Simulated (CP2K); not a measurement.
# CH5AlBNO (SMILES [CH3][Al]1[NH][B]1O): a chain of runs

Wanted: a structure relaxation (GFN2-xTB), then molecular dynamics (GFN2-xTB) of CH5AlBNO. 

Program for the calculation: CP2K 2026.2.

## Step 1: Starting point

CH5AlBNO has 10 atoms, charge 0, and is taken as a singlet. SMILES: `[CH3][Al]1[NH][B]1O`. Geometry: a GFN2-xTB relaxation, a rough one for these elements and not checked as a minimum. This is one conformer, not always the lowest. The run starts from this shape.

Bond lengths: C1–Al2 2.000 Å, Al2–N3 1.855 Å, Al2–B4 1.995 Å, N3–B4 1.429 Å, B4–O5 1.345 Å, C1–H6 1.099 Å, C1–H7 1.097 Å, C1–H8 1.097 Å, N3–H9 1.018 Å, O5–H10 0.953 Å. Some angles: C1–Al2–N3 132.2°, C1–Al2–B4 175.6°, N3–Al2–B4 43.4°, Al2–N3–B4 73.5°, Al2–B4–N3 63.1°, Al2–B4–O5 167.7°, N3–B4–O5 129.2°, Al2–C1–H6 110.4°, Al2–C1–H7 112.8°, Al2–C1–H8 112.8°.

## Step 2: A geometry optimisation at GFN2-xTB (run 1)

mol.inp

```
&GLOBAL
  PROJECT mol
  RUN_TYPE GEO_OPT
  PRINT_LEVEL LOW
&END GLOBAL
&FORCE_EVAL
  METHOD QS
  &DFT
    # Quickstep
    &QS
      METHOD XTB
      EPS_DEFAULT 1.0E-10
      &XTB
        GFN_TYPE TBLITE
        &TBLITE
          METHOD GFN2
        &END TBLITE
        CHECK_ATOMIC_CHARGES F
      &END XTB
    &END QS
    # no periodic images
    &POISSON
      PERIODIC NONE
      POISSON_SOLVER ANALYTIC
    &END POISSON
    &SCF
      SCF_GUESS ATOMIC
      EPS_SCF 1.0E-07
      MAX_SCF 150
      ADDED_MOS 4
      &DIAGONALIZATION
        ALGORITHM STANDARD
      &END DIAGONALIZATION
      &MIXING
        METHOD DIRECT_P_MIXING
        ALPHA 0.4
      &END MIXING
      &SMEAR ON
        METHOD FERMI_DIRAC
        ELECTRONIC_TEMPERATURE [K] 300
      &END SMEAR
    &END SCF
    # extra output
    &PRINT
      &MOMENTS
        PERIODIC F
        REFERENCE COM
        MAX_MOMENT 1
      &END MOMENTS
      &MULLIKEN OFF
      &END MULLIKEN
      &HIRSHFELD OFF
      &END HIRSHFELD
    &END PRINT
  &END DFT
  &SUBSYS
    # box in angstrom
    &CELL
      ABC 15 14.8 12.6
      PERIODIC NONE
    &END CELL
    &COORD
      SCALED T
      C    0.39677167   0.38786351   0.47674048
      Al   0.49864433   0.47473716   0.46865556
      N    0.60185233   0.48672162   0.54846508
      B    0.60434633   0.55651351   0.47016349
      O    0.66679700   0.62017432   0.45348333
      H    0.40834900   0.33792635   0.53975159
      H    0.33320300   0.42108378   0.49478492
      H    0.38708433   0.34991689   0.40286746
      H    0.65120900   0.47838041   0.60305397
      H    0.65812833   0.66207365   0.39694603
    &END COORD
  &END SUBSYS
&END FORCE_EVAL
# ionic moves
&MOTION
  &GEO_OPT
    OPTIMIZER BFGS
    MAX_ITER 100
    MAX_FORCE 4.5E-04
    RMS_FORCE 3.0E-04
  &END GEO_OPT
  # extra output
  &PRINT
    &TRAJECTORY
      &EACH
        GEO_OPT 1
      &END EACH
    &END TRAJECTORY
    &FORCES ON
      &EACH
        GEO_OPT 1
      &END EACH
    &END FORCES
    &RESTART OFF
    &END RESTART
    &RESTART_HISTORY OFF
    &END RESTART_HISTORY
  &END PRINT
&END MOTION
```

Command:

```console
$ OMP_NUM_THREADS=1 cp2k.psmp -i mol.inp -o mol.out
```

Log:

```text
CP2K| version string:                                       CP2K version 2026.2
[...]
 GLOBAL| Method name                                                        CP2K
[...]
 GLOBAL| Run type                                                        GEO_OPT
[...]
                             - Atoms:                                         10
[...]
                             - Spherical basis functions:                     30
[...]
 Number of electrons:                                                         26
[...]
  *** SCF run converged in    21 steps ***
[...]
 ENERGY| Total FORCE_EVAL ( QS ) energy [hartree]            -13.971475364885906
[...]
 OPT| Step number                                                              0
[...]
 OPT| Total energy [hartree]                                      -13.9714753649
[...]
 OPT| Step number                                                              1
[...]
 OPT| Total energy [hartree]                                      -13.9714754915
[...]
 ***                    GEOMETRY OPTIMIZATION COMPLETED                      ***
[...]
  *** SCF run converged in     4 steps ***
[...]
  Fermi energy:                                                -0.24362765951565
[...]
 TB_DIPOLE| Moment [Debye]         -1.48985539       0.67908130      -1.81262375
 TB_DIPOLE| Derivative [a.u.]       0.00000000       0.00000000       0.00000000
 ENERGY| Total FORCE_EVAL ( QS ) energy [hartree]            -13.971475491515623
[...]
```

Run time: 0.34 s. Hardware: 1 thread of Arm Neoverse V1, shared host.

## Step 3: Molecular dynamics at GFN2-xTB (NVE dynamics) (run 2)

run.py

```python
import numpy as np
from ase import Atoms
from ase.calculators.cp2k import CP2K
from ase import units
from ase.md.verlet import VelocityVerlet
from ase.md.velocitydistribution import MaxwellBoltzmannDistribution, Stationary, ZeroRotation

atoms = Atoms(['C', 'Al', 'N', 'B', 'O', 'H', 'H', 'H', 'H', 'H'],
              positions=[(5.951553, 5.740330, 6.006940),
                         (7.479771, 7.025879, 5.905123),
                         (9.027768, 7.203706, 6.910854),
                         (9.065100, 8.236380, 5.923948),
                         (10.002020, 9.178439, 5.713848),
                         (6.125050, 5.001258, 6.800805),
                         (4.998032, 6.232080, 6.234268),
                         (5.806315, 5.178867, 5.076124),
                         (9.768313, 7.080054, 7.598417),
                         (9.871856, 9.798796, 5.001566)])
atoms.set_cell([15.0, 14.8, 12.6])
atoms.center()
inp = """
&FORCE_EVAL
  METHOD Quickstep
  &DFT
    &QS
      METHOD XTB
      EPS_DEFAULT 1.0E-10
      &XTB
        GFN_TYPE TBLITE
        &TBLITE
          METHOD GFN2
        &END TBLITE
        CHECK_ATOMIC_CHARGES F
      &END XTB
    &END QS
    # cluster boundary conditions
    &POISSON
      PERIODIC NONE
      POISSON_SOLVER ANALYTIC
    &END POISSON
    # self-consistent field
    &SCF
      SCF_GUESS ATOMIC
      EPS_SCF 1.0E-07
      MAX_SCF 150
      ADDED_MOS 4
      &DIAGONALIZATION
        ALGORITHM STANDARD
      &END DIAGONALIZATION
      &MIXING
        METHOD DIRECT_P_MIXING
        ALPHA 0.4
      &END MIXING
      &SMEAR ON
        METHOD FERMI_DIRAC
        ELECTRONIC_TEMPERATURE [K] 300
      &END SMEAR
    &END SCF
    &PRINT
      &MOMENTS
        PERIODIC F
        REFERENCE COM
        MAX_MOMENT 1
      &END MOMENTS
      &MULLIKEN OFF
      &END MULLIKEN
      &HIRSHFELD OFF
      &END HIRSHFELD
    &END PRINT
  &END DFT
  &SUBSYS
  &END SUBSYS
&END FORCE_EVAL
"""
calculator = CP2K(command="cp2k.psmp -s", label="run", inp=inp, basis_set=None, basis_set_file=None, potential_file=None, pseudo_potential=None, xc=None, cutoff=None, max_scf=None, charge=None, uks=False,
            force_eval_method=None, print_level="LOW", poisson_solver=None, stress_tensor=False)
atoms.calc = calculator
MaxwellBoltzmannDistribution(atoms, temperature_K=500, rng=np.random.default_rng(8833))
Stationary(atoms)
ZeroRotation(atoms)
dyn = VelocityVerlet(atoms, timestep=0.5 * units.fs, trajectory="md.traj")
def report():
    print(f"{dyn.nsteps:4d} {atoms.get_potential_energy():16.6f} {atoms.get_kinetic_energy():10.6f} {atoms.get_temperature():8.1f}")
dyn.attach(report)
print("step   Epot/eV   Ekin/eV   T/K")
dyn.run(80)
```

Command:

```console
$ OMP_NUM_THREADS=1 python run.py
```

Log (excerpt; [...] marks lines left out):

```text
run.py:78: DeprecationWarning: Use thermalize_momenta
  MaxwellBoltzmannDistribution(atoms, temperature_K=500, rng=np.random.default_rng(8833))
step   Epot/eV   Ekin/eV   T/K
   0      -380.183183   0.669268    517.8
   1      -380.174731   0.660913    511.3
   2      -380.151658   0.638303    493.8
   3      -380.121441   0.608716    470.9
   4      -380.093873   0.581571    449.9
   5      -380.075499   0.563159    435.7
   6      -380.065862   0.553115    427.9
   7      -380.058817   0.545626    422.1
   8      -380.047393   0.533987    413.1
   9      -380.027894   0.514554    398.1
  10      -380.000908   0.487815    377.4
  11      -379.970009   0.457223    353.7
  12      -379.939881   0.427371    330.6
  13      -379.914812   0.402485    311.4
  14      -379.897632   0.385349    298.1
  15      -379.888934   0.376523    291.3
  16      -379.886605   0.373901    289.3
  17      -379.886019   0.372933    288.5
  18      -379.881322   0.367915    284.6
  19      -379.867817   0.354336    274.1
  20      -379.844746   0.331544    256.5
  21      -379.816723   0.304047    235.2
  22      -379.791930   0.279699    216.4
  23      -379.777145   0.264958    205.0
  24      -379.773080   0.260526    201.6
  25      -379.774194   0.261158    202.0
  26      -379.772982   0.259659    200.9
[... 41 lines of this table left out ...]
  68      -380.036733   0.524232    405.6
  69      -380.042945   0.530317    410.3
  70      -380.052404   0.539498    417.4
  71      -380.060789   0.547521    423.6
  72      -380.062576   0.548978    424.7
  73      -380.052930   0.539188    417.1
  74      -380.030107   0.516546    399.6
  75      -379.997433   0.484383    374.7
  76      -379.963128   0.450690    348.7
  77      -379.936698   0.424597    328.5
  78      -379.923319   0.411052    318.0
  79      -379.920555   0.407769    315.5
  80      -379.920511   0.407230    315.0
```

run.out (excerpt; [...] marks lines left out):

```text
CP2K| version string:                                       CP2K version 2026.2
[...]
 GLOBAL| Method name                                                        CP2K
[...]
 GLOBAL| Run type                                                   ENERGY_FORCE
[...]
 *** WARNING in qs_kind_types.F:2330 :: Information provided in the input ***
 *** file regarding BASIS for KIND <C> will be ignored!                   ***
 *** WARNING in qs_kind_types.F:2330 :: Information provided in the input ***
 *** file regarding BASIS for KIND <Al> will be ignored!                  ***
 *** WARNING in qs_kind_types.F:2330 :: Information provided in the input ***
 *** file regarding BASIS for KIND <N> will be ignored!                   ***
 *** WARNING in qs_kind_types.F:2330 :: Information provided in the input ***
 *** file regarding BASIS for KIND <B> will be ignored!                   ***
[...]
 *** WARNING in qs_kind_types.F:2330 :: Information provided in the input ***
[... 91 lines left out ...]
  Electronic entropic energy:                                  -0.00000000000000
[...]
 ENERGY| Total FORCE_EVAL ( QS ) energy [hartree]            -13.967164052830466
[...]
 Number of electrons:                                                         26
[...]
  *** SCF run converged in    13 steps ***
[...]
  Fermi energy:                                                -0.245213054419
```

Run time: 4.2 s. Hardware: 1 thread of Arm Neoverse V1, shared host.

Steps, from the record of the run:

| step | potential energy change (eV) | largest force (eV/Å) | temperature (K) |
| --- | --- | --- | --- |
| 0 | 0.0000 | 0.0027 | 518 |
| 4 | 0.0893 | 2.2853 | 450 |
| 8 | 0.1358 | 1.3319 | 413 |
| 12 | 0.2433 | 1.8165 | 331 |
| 16 | 0.2966 | 2.2171 | 289 |
| 20 | 0.3384 | 2.1992 | 256 |
| 24 | 0.4101 | 2.8349 | 202 |
| 28 | 0.4342 | 1.8050 | 183 |
| 32 | 0.4945 | 1.7738 | 136 |
| 36 | 0.4544 | 1.0509 | 167 |
| 40 | 0.4437 | 2.8978 | 176 |
| 44 | 0.3723 | 1.9676 | 230 |
| 48 | 0.3517 | 1.9660 | 247 |
| 52 | 0.3166 | 1.7527 | 274 |
| 56 | 0.2759 | 1.5610 | 305 |
| 60 | 0.2302 | 2.0504 | 341 |
| 64 | 0.1389 | 1.8913 | 411 |
| 68 | 0.1464 | 2.4091 | 406 |
| 72 | 0.1206 | 1.0307 | 425 |
| 76 | 0.2201 | 1.9744 | 349 |
| 80 | 0.2627 | 1.5516 | 315 |

## Step 4: Summary of results

```
                                                  quantity         value
                  run 1, GFN2-xTB: total energy at the end  -13.97148 Eh
run 1, GFN2-xTB: dipole moment (from atomic charges alone)        2.44 D
       run 2, GFN2-xTB: potential energy of the last frame  -13.96182 Eh
```

**Reading.** The dipole (run 1, GFN2-xTB) comes from point charges on the atoms alone, without atomic dipoles, so it is partial. The optimisation (run 1, GFN2-xTB) took 1 steps and changed the energy by -0.000 eV. The run spans only 40 fs, so it is not equilibrated: the temperature averages 321 K over its second half, against 518 K at the start, as kinetic energy flows into the vibrations of a start near a minimum.
